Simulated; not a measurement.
# LiAg6: a trial structure relaxed, part 2 of 2

The task: take a trial cell of LiAg6 to zero force and stress.

DFT PBE, scalar-relativistic, plane waves, PAW. Earlier steps stand in the parts before.

## 5. Outcome

What follows sums up all 2 parts. Changes of volume or cell count from the first structure of part 1.

| quantity | value |
| --- | --- |
| symmetry at the end (tolerance 0.05 Å) | space group Pm-3m (No. 221) |
| conventional cell | a = 6.534 Å, b = 6.534 Å, c = 6.534 Å, α = 90.00°, β = 90.00°, γ = 90.00° |
| volume | 39.85 Å³/atom |
| energy over the elements | +0.67 eV/atom |
| gap on the mesh | none (metal) |

In words: The space group Pm-3m (No. 221) is kept, and the volume per atom grows by 117.6 % from the first guess. With a positive formation energy it can't be a ground state. No finished test with a distortion of lower symmetry is shown, so the end may be a saddle point. Where forces pass 15 eV/Å atoms stand far too close, the PAW spheres overlap strongly and those numbers are rough.

Timing: 3 of the runs behind this (inputs of 7 atoms) needed 5.1 s to 1.8 min of wall time each, on one thread of Intel Xeon Platinum 8175M (Skylake/Cascade Lake). The hosts were shared with other jobs. The program was a development build.
